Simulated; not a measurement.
**FePt, 2 atoms: a single-point run on a GPU**

Aim: a converged self-consistent solution for FePt in a cell of 2 atoms, and what it costs in time.

Computed with a development build (DFT, PBE, PAW, task scf, unless a step's input says otherwise).

### 1 The structure to begin with

Symmetry: P4/mmm, No. 123, tetragonal system. The conventional cell has a = 2.730 Å, b = 2.730 Å, c = 3.770 Å, α = 90.00°, β = 90.00°, γ = 90.00°. Fe (site symmetry 4/mmm) has 8 Pt at 2.70 Å and 4 Fe at 2.73 Å as nearest neighbours. Pt (site symmetry 4/mmm) has 8 Fe at 2.70 Å and 4 Pt at 2.73 Å as nearest neighbours.

Coordinates:

```cif
data_structure
_symmetry_space_group_name_H-M 'P 1'
_symmetry_Int_Tables_number 1
_cell_length_a 2.7300
_cell_length_b 2.7300
_cell_length_c 3.7700
_cell_angle_alpha 90.000
_cell_angle_beta 90.000
_cell_angle_gamma 90.000
_cell_volume 28.10
loop_
_atom_site_label
_atom_site_type_symbol
_atom_site_fract_x
_atom_site_fract_y
_atom_site_fract_z
_atom_site_occupancy
Fe1 Fe 0.00000 0.00000 0.00000 1
Pt1 Pt 0.50000 0.50000 0.50000 1
```

### 2 The calculation

input.yaml reads:

```yaml
crystal:
  lattice:
    - [2.73, 0, 0]
    - [0, 2.73, 0]
    - [0, 0, 3.77]
  atoms:
    - { symbol: Fe, position: [0.0, 0.0, 0.0], spin: 3 }
    - { symbol: Pt, position: [0.5, 0.5, 0.5], spin: 0.3 }
kpoints:
  mp_grid: { grid: [6, 6, 4], shift: [0, 0, 0] }
hamiltonian:
  xc: pbe
  pseudopotentials: { kind: paw_fr, root: pseudopotentials }
scf:
  occupations: { method: fermi_dirac, width: 0.1 }
  lower_state_search: "off"
output:
  forces: true
magnetization:
  noncollinear: true
  spin_orbit: true
```

The run is started by

```
$ dft run input.yaml --threads 32 --devices 0, --events-out ev
```

The file ev holds the program's event stream: a line an event, wall_s in seconds from launch. Shown abridged and rounded, without the events on hardware, phases and memory, routine notices, empty fields, tables of k points and occupations, and bookkeeping fields. The stream was stored slimmed: long arrays are kept only as their count, sum of squares and largest size, and of events that repeat many times not all were kept.

ev:

```text
{"event":"step_started","wall_s":0.001,"data":{"kind":"scf"}}
{"event":"scf_started","wall_s":0.431,"data":{"index":0,"role":"production"}}
{"event":"scf_iter","wall_s":2.094,"data":{"iter":1,"output_side_evaluated":false,"harris_foulkes_ev":-17042.958769,"e_count_term_ev":0.0,"delta":0.285196,"dr2_ev":36.719028,"dr2_mag_ev":2.114467,"dr2_mag_gated":true,"dr2_mag_perp_ev":0.0007045,"dr2_mag_rotation_ev":0.0,"dr2_onsite_ev":4.732643,"dr2_onsite_gated":true,"ethr_ev":0.0031,"mixer_reset":false,"beta_mag":0.3,"m_total_mub":1.900417,"m_abs_mub":1.955838,"xc_minority_negative_fraction":0.0,"xc_floor_fraction":0.0,"xc_collinear_row_fraction":0.0,"xc_torque_abs_ev":0.0,"xc_torque_net_ev":0.0,"onsite_mc_points_uncertified":0,"grid_mc_points_uncertified":0,"dr2_mag_rotation_gated":false,"moment_torque_ev_per_rad":0.0,"moment_torque_gated":false}}
{"event":"scf_iter","wall_s":2.312,"data":{"iter":2,"output_side_evaluated":false,"harris_foulkes_ev":-17041.503302,"e_count_term_ev":0.0,"abs_delta_harris_foulkes_plus_count_term_ev":1.455467,"delta":0.183607,"dr2_ev":7.318758,"dr2_mag_ev":0.12479,"dr2_mag_gated":true,"dr2_mag_perp_ev":5.207e-05,"dr2_mag_rotation_ev":0.0,"dr2_onsite_ev":2.663048,"dr2_onsite_gated":true,"band_drift_ev":3.83505,"ethr_ev":0.0031,"mixer_reset":false,"beta_mag":0.3,"m_total_mub":3.046796,"m_abs_mub":3.088897,"xc_minority_negative_fraction":0.0,"xc_floor_fraction":0.0,"xc_collinear_row_fraction":0.0,"xc_torque_abs_ev":0.00145,"xc_torque_net_ev":0.0,"onsite_mc_points_uncertified":0,"grid_mc_points_uncertified":0,"dr2_mag_rotation_gated":false,"moment_torque_ev_per_rad":0.0,"moment_torque_gated":false}}
{"event":"scf_iter","wall_s":2.427,"data":{"iter":3,"output_side_evaluated":false,"harris_foulkes_ev":-17040.430475,"e_count_term_ev":0.0,"abs_delta_harris_foulkes_plus_count_term_ev":1.072827,"delta":0.05009,"dr2_ev":0.212288,"dr2_mag_ev":0.161576,"dr2_mag_gated":true,"dr2_mag_perp_ev":3.163e-05,"dr2_mag_rotation_ev":0.0,"dr2_onsite_ev":0.279148,"dr2_onsite_gated":true,"band_drift_ev":2.309276,"ethr_ev":0.0031,"mixer_reset":false,"beta_mag":1.0,"m_total_mub":3.136465,"m_abs_mub":3.198532,"xc_minority_negative_fraction":0.0,"xc_floor_fraction":0.0,"xc_collinear_row_fraction":0.0,"xc_torque_abs_ev":0.001487,"xc_torque_net_ev":0.0,"onsite_mc_points_uncertified":0,"grid_mc_points_uncertified":0,"period2_ratio":0.565491,"dr2_mag_rotation_gated":false,"moment_torque_ev_per_rad":0.0,"moment_torque_gated":false}}
{"event":"scf_iter","wall_s":2.514,"data":{"iter":4,"output_side_evaluated":false,"harris_foulkes_ev":-17040.445925,"e_count_term_ev":0.0,"abs_delta_harris_foulkes_plus_count_term_ev":0.01545,"delta":0.01908,"dr2_ev":0.06307,"dr2_mag_ev":0.01334,"dr2_mag_gated":true,"dr2_mag_perp_ev":1.868e-05,"dr2_mag_rotation_ev":0.0,"dr2_onsite_ev":0.184301,"dr2_onsite_gated":true,"band_drift_ev":0.627772,"ethr_ev":0.0006244,"mixer_reset":false,"beta_mag":1.0,"m_total_mub":3.196851,"m_abs_mub":3.316783,"xc_minority_negative_fraction":0.0,"xc_floor_fraction":0.0,"xc_collinear_row_fraction":0.0,"xc_torque_abs_ev":0.001693,"xc_torque_net_ev":0.0,"onsite_mc_points_uncertified":0,"grid_mc_points_uncertified":0,"period2_ratio":1.173466,"dr2_mag_rotation_gated":false,"moment_torque_ev_per_rad":0.0,"moment_torque_gated":false}}
{"event":"scf_iter","wall_s":2.603,"data":{"iter":5,"output_side_evaluated":false,"harris_foulkes_ev":-17040.487578,"e_count_term_ev":0.0,"abs_delta_harris_foulkes_plus_count_term_ev":0.04165,"delta":0.00363,"dr2_ev":0.002295,"dr2_mag_ev":0.0006236,"dr2_mag_gated":true,"dr2_mag_perp_ev":1.311e-05,"dr2_mag_rotation_ev":0.0,"dr2_onsite_ev":0.08958,"dr2_onsite_gated":true,"band_drift_ev":0.204652,"ethr_ev":0.0001855,"mixer_reset":true,"beta_mag":0.3,"m_total_mub":3.201781,"m_abs_mub":3.341907,"xc_minority_negative_fraction":0.0,"xc_floor_fraction":0.0,"xc_collinear_row_fraction":0.0,"xc_torque_abs_ev":0.001845,"xc_torque_net_ev":0.0,"onsite_mc_points_uncertified":0,"grid_mc_points_uncertified":0,"dr2_mag_rotation_gated":false,"moment_torque_ev_per_rad":0.0,"moment_torque_gated":false}}
{"event":"scf_iter","wall_s":2.690,"data":{"iter":6,"output_side_evaluated":false,"harris_foulkes_ev":-17040.520982,"e_count_term_ev":0.0,"abs_delta_harris_foulkes_plus_count_term_ev":0.0334,"delta":0.005806,"dr2_ev":0.005535,"dr2_mag_ev":0.002178,"dr2_mag_gated":true,"dr2_mag_perp_ev":6.554e-06,"dr2_mag_rotation_ev":0.0,"dr2_onsite_ev":0.05652,"dr2_onsite_gated":true,"band_drift_ev":0.08691,"ethr_ev":6.751e-06,"mixer_reset":false,"beta_mag":0.65,"m_total_mub":3.22288,"m_abs_mub":3.368089,"xc_minority_negative_fraction":0.0,"xc_floor_fraction":0.0,"xc_collinear_row_fraction":0.0,"xc_torque_abs_ev":0.001914,"xc_torque_net_ev":0.0,"onsite_mc_points_uncertified":0,"grid_mc_points_uncertified":0,"dr2_mag_rotation_gated":true,"moment_torque_ev_per_rad":0.0,"moment_torque_gated":false}}
{"event":"scf_iter","wall_s":2.776,"data":{"iter":7,"output_side_evaluated":false,"harris_foulkes_ev":-17040.60317,"e_count_term_ev":0.0,"abs_delta_harris_foulkes_plus_count_term_ev":0.08219,"delta":0.03726,"dr2_ev":0.50862,"dr2_mag_ev":0.007913,"dr2_mag_gated":true,"dr2_mag_perp_ev":9.151e-06,"dr2_mag_rotation_ev":0.0,"dr2_onsite_ev":0.07037,"dr2_onsite_gated":true,"band_drift_ev":0.501578,"ethr_ev":6.751e-06,"mixer_reset":false,"beta_mag":0.183344,"m_total_mub":3.165771,"m_abs_mub":3.319274,"xc_minority_negative_fraction":0.0,"xc_floor_fraction":0.0,"xc_collinear_row_fraction":0.0,"xc_torque_abs_ev":0.001998,"xc_torque_net_ev":0.0,"onsite_mc_points_uncertified":0,"grid_mc_points_uncertified":0,"period2_ratio":0.757642,"dr2_mag_rotation_gated":true,"moment_torque_ev_per_rad":0.0,"moment_torque_gated":false}}
{"event":"scf_iter","wall_s":2.860,"data":{"iter":8,"output_side_evaluated":false,"harris_foulkes_ev":-17040.545498,"e_count_term_ev":0.0,"abs_delta_harris_foulkes_plus_count_term_ev":0.05767,"delta":0.005102,"dr2_ev":0.0006216,"dr2_mag_ev":0.001679,"dr2_mag_gated":true,"dr2_mag_perp_ev":2.472e-06,"dr2_mag_rotation_ev":0.0,"dr2_onsite_ev":0.01947,"dr2_onsite_gated":true,"band_drift_ev":0.416041,"ethr_ev":6.751e-06,"mixer_reset":false,"beta_mag":0.412918,"m_total_mub":3.234737,"m_abs_mub":3.386991,"xc_minority_negative_fraction":0.0,"xc_floor_fraction":0.0,"xc_collinear_row_fraction":0.0,"xc_torque_abs_ev":0.001981,"xc_torque_net_ev":0.0,"onsite_mc_points_uncertified":0,"grid_mc_points_uncertified":0,"dr2_mag_rotation_gated":true,"moment_torque_ev_per_rad":0.0,"moment_torque_gated":false}}
{"event":"scf_iter","wall_s":2.940,"data":{"iter":9,"output_side_evaluated":false,"harris_foulkes_ev":-17040.556689,"e_count_term_ev":0.0,"abs_delta_harris_foulkes_plus_count_term_ev":0.01119,"delta":0.002651,"dr2_ev":6.592e-05,"dr2_mag_ev":0.0004525,"dr2_mag_gated":true,"dr2_mag_perp_ev":1.382e-07,"dr2_mag_rotation_ev":0.0,"dr2_onsite_ev":7.763e-05,"dr2_onsite_gated":true,"band_drift_ev":0.0963,"ethr_ev":1.828e-06,"mixer_reset":false,"beta_mag":0.461699,"m_total_mub":3.261042,"m_abs_mub":3.42554,"xc_minority_negative_fraction":0.0,"xc_floor_fraction":0.0,"xc_collinear_row_fraction":0.0,"xc_torque_abs_ev":0.002068,"xc_torque_net_ev":0.0,"onsite_mc_points_uncertified":0,"grid_mc_points_uncertified":0,"dr2_mag_rotation_gated":true,"moment_torque_ev_per_rad":0.0,"moment_torque_gated":false}}
{"event":"scf_iter","wall_s":3.060,"data":{"iter":10,"output_side_evaluated":false,"harris_foulkes_ev":-17040.557103,"e_count_term_ev":0.0,"abs_delta_harris_foulkes_plus_count_term_ev":0.0004134,"delta":0.0001945,"dr2_ev":8.318e-06,"dr2_mag_ev":1.966e-06,"dr2_mag_gated":true,"dr2_mag_perp_ev":5.26e-08,"dr2_mag_rotation_ev":0.0,"dr2_onsite_ev":5.419e-06,"dr2_onsite_gated":true,"band_drift_ev":0.02696,"ethr_ev":1.939e-07,"mixer_reset":false,"beta_mag":0.506479,"m_total_mub":3.262951,"m_abs_mub":3.429056,"xc_minority_negative_fraction":0.0,"xc_floor_fraction":0.0,"xc_collinear_row_fraction":0.0,"xc_torque_abs_ev":0.001997,"xc_torque_net_ev":0.0,"onsite_mc_points_uncertified":0,"grid_mc_points_uncertified":0,"period2_ratio":1.651339,"dr2_mag_rotation_gated":true,"moment_torque_ev_per_rad":0.0,"moment_torque_gated":false}}
{"event":"scf_iter","wall_s":3.142,"data":{"iter":11,"output_side_evaluated":false,"harris_foulkes_ev":-17040.557106,"e_count_term_ev":0.0,"abs_delta_harris_foulkes_plus_count_term_ev":3.104e-06,"delta":0.0001148,"dr2_ev":4.827e-06,"dr2_mag_ev":8.744e-07,"dr2_mag_gated":true,"dr2_mag_perp_ev":2.562e-08,"dr2_mag_rotation_ev":0.0,"dr2_onsite_ev":1.005e-06,"dr2_onsite_gated":true,"band_drift_ev":0.004414,"ethr_ev":2.446e-08,"mixer_reset":false,"beta_mag":0.620126,"m_total_mub":3.262885,"m_abs_mub":3.428951,"xc_minority_negative_fraction":0.0,"xc_floor_fraction":0.0,"xc_collinear_row_fraction":0.0,"xc_torque_abs_ev":0.001962,"xc_torque_net_ev":0.0,"onsite_mc_points_uncertified":0,"grid_mc_points_uncertified":0,"period2_ratio":0.986026,"dr2_mag_rotation_gated":true,"moment_torque_ev_per_rad":0.0,"moment_torque_gated":false}}
{"event":"scf_iter","wall_s":3.217,"data":{"iter":12,"output_side_evaluated":false,"harris_foulkes_ev":-17040.557106,"e_count_term_ev":0.0,"abs_delta_harris_foulkes_plus_count_term_ev":7.333e-08,"delta":3.609e-05,"dr2_ev":3.662e-07,"dr2_mag_ev":7.354e-08,"dr2_mag_gated":true,"dr2_mag_perp_ev":8.163e-09,"dr2_mag_rotation_ev":0.0,"dr2_onsite_ev":1.376e-07,"dr2_onsite_gated":true,"band_drift_ev":0.001141,"ethr_ev":1.42e-08,"mixer_reset":false,"beta_mag":0.74276,"m_total_mub":3.262762,"m_abs_mub":3.428857,"xc_minority_negative_fraction":0.0,"xc_floor_fraction":0.0,"xc_collinear_row_fraction":0.0,"xc_torque_abs_ev":0.001927,"xc_torque_net_ev":0.0,"onsite_mc_points_uncertified":0,"grid_mc_points_uncertified":0,"period2_ratio":0.968932,"dr2_mag_rotation_gated":true,"moment_torque_ev_per_rad":0.0,"moment_torque_gated":false}}
{"event":"scf_iter","wall_s":3.417,"data":{"iter":13,"free_energy_ev":-17040.557106,"output_side_evaluated":true,"harris_foulkes_ev":-17040.557106,"e_count_term_ev":0.0,"abs_delta_harris_foulkes_plus_count_term_ev":6.687e-08,"delta":8.642e-06,"dr2_ev":1.139e-08,"dr2_mag_ev":6.681e-09,"dr2_mag_gated":true,"dr2_mag_perp_ev":1.872e-09,"dr2_mag_rotation_ev":0.0,"dr2_onsite_ev":1.074e-08,"dr2_onsite_gated":true,"band_drift_ev":0.0007948,"ethr_ev":2.941e-10,"mixer_reset":false,"m_total_mub":3.262747,"m_abs_mub":3.428851,"xc_minority_negative_fraction":0.0,"xc_floor_fraction":0.0,"xc_collinear_row_fraction":0.0,"xc_torque_abs_ev":0.001892,"xc_torque_net_ev":0.0,"onsite_mc_points_uncertified":0,"grid_mc_points_uncertified":0,"dr2_mag_rotation_gated":true,"moment_torque_ev_per_rad":0.0,"moment_torque_gated":true}}
{"event":"scf_done","wall_s":3.418,"data":{"n_iterations":13,"n_hpsi":35637,"n_hpsi_bands":0,"free_energy_ev":-17040.557106,"lagrangian_ev":-17040.557106,"components":{"e_band":-389.054063,"e_kinetic":907.816409,"e_local":-3704.727729,"e_nonlocal":504.121789,"e_hartree":1478.243765,"e_xc":-336.79333,"e_vxc":-405.665527,"e_exx":0.0,"e_hubbard":0.0,"e_vhub":0.0,"e_paw":-10899.250291,"e_vpaw":-647.081028,"e_augmentation_tail":-1.907e-05,"e_vtau":0.0,"e_constraint_dc":0.0,"e_ewald":-4989.912424,"e_disp":0.0,"e_smearing":-0.05528,"e_veff_alias":-8.731e-11,"e_penalty":0.0},"n_electrons":34.0,"magnetization_mub":3.262747,"absolute_magnetization_mub":3.428851,"magnetization_vec_mub":[0.0,0.0,3.262747],"site_moments_nc_mub":[[0.0,0.0,2.946131],[0.0,0.0,0.376638]],"n_hpsi_unsolved_levels":309,"missing_band_search":"none_missing","direction_treatment":{"kind":"free","rotation_rad":0.0},"greatest_one_centre_occupation":{"electrons":1.000003,"limit":2.0,"site":1,"element":"Pt","l":0},"fermi_energy_ev":20.097851,"post_processed":false,"stopped_at_budget":false,"ns_held":false,"mixing_algorithm":"MSR1","scf_correction_max_component_ev_ang":0.0,"dielectric_reading":{"verdict":"not_negative","readings":[{"re":0.654316,"abs_im":0.0,"n_memories":4},{"re":0.680198,"abs_im":0.0,"n_memories":5},{"re":0.665178,"abs_im":0.0,"n_memories":6},{"re":0.685963,"abs_im":0.0,"n_memories":7}],"read_at":"this_close"}}}
{"event":"finished","wall_s":3.423,"data":{"n_iterations":13,"converged":true,"free_energy_ev":-17040.557106,"memory":{"peak_rss_gib":1.67041},"forces_ev_ang":[[0.0,0.0,0.0],[0.0,0.0,0.0]]}}
{"event":"device_alloc_peak","wall_s":3.469,"data":{"alloc_peak_gib":[4.34362]}}
{"event":"step_finished","wall_s":3.469,"data":{"kind":"scf"}}
```

It took 4.2 s on 1 × NVIDIA GB300 with 32 threads of Arm Neoverse V2 (Grace), shared host; peak host memory 1.7 GiB. Peak allocation on the GPU: 4.3 GiB.

### 3 Read from the stream

Residual in the first SCF:

(pass, log10 dr2): (1, 1.6), (2, 0.9), (3, -0.7), (4, -1.2), (5, -2.6), (6, -2.3), (7, -0.3), (8, -3.2), (9, -4.2), (10, -5.1), (11, -5.3), (12, -6.4), (13, -7.9)

The clock, by part of the run:

```
       stage  seconds  share (%)
    start-up     0.43         12
   first SCF        3         86
all after it    0.051          1
```

### 4 Results

| quantity | value |
| --- | --- |
| time per pass of the first SCF | 0.23 s |
| free energy | -17040.5571 eV (-8520.2786 eV/atom) |
| electrons solved for | 34 |
| SCF passes in all | 13 |
| total and absolute magnetisation | 3.26, 3.43 μB |
| largest force | 0.000 eV/Å |
| wall time | 4.2 s (1 × NVIDIA GB300 with 32 threads of Arm Neoverse V2 (Grace), shared host) |

**Reading.** The largest share of the engine's clock (86 %) was the first SCF.
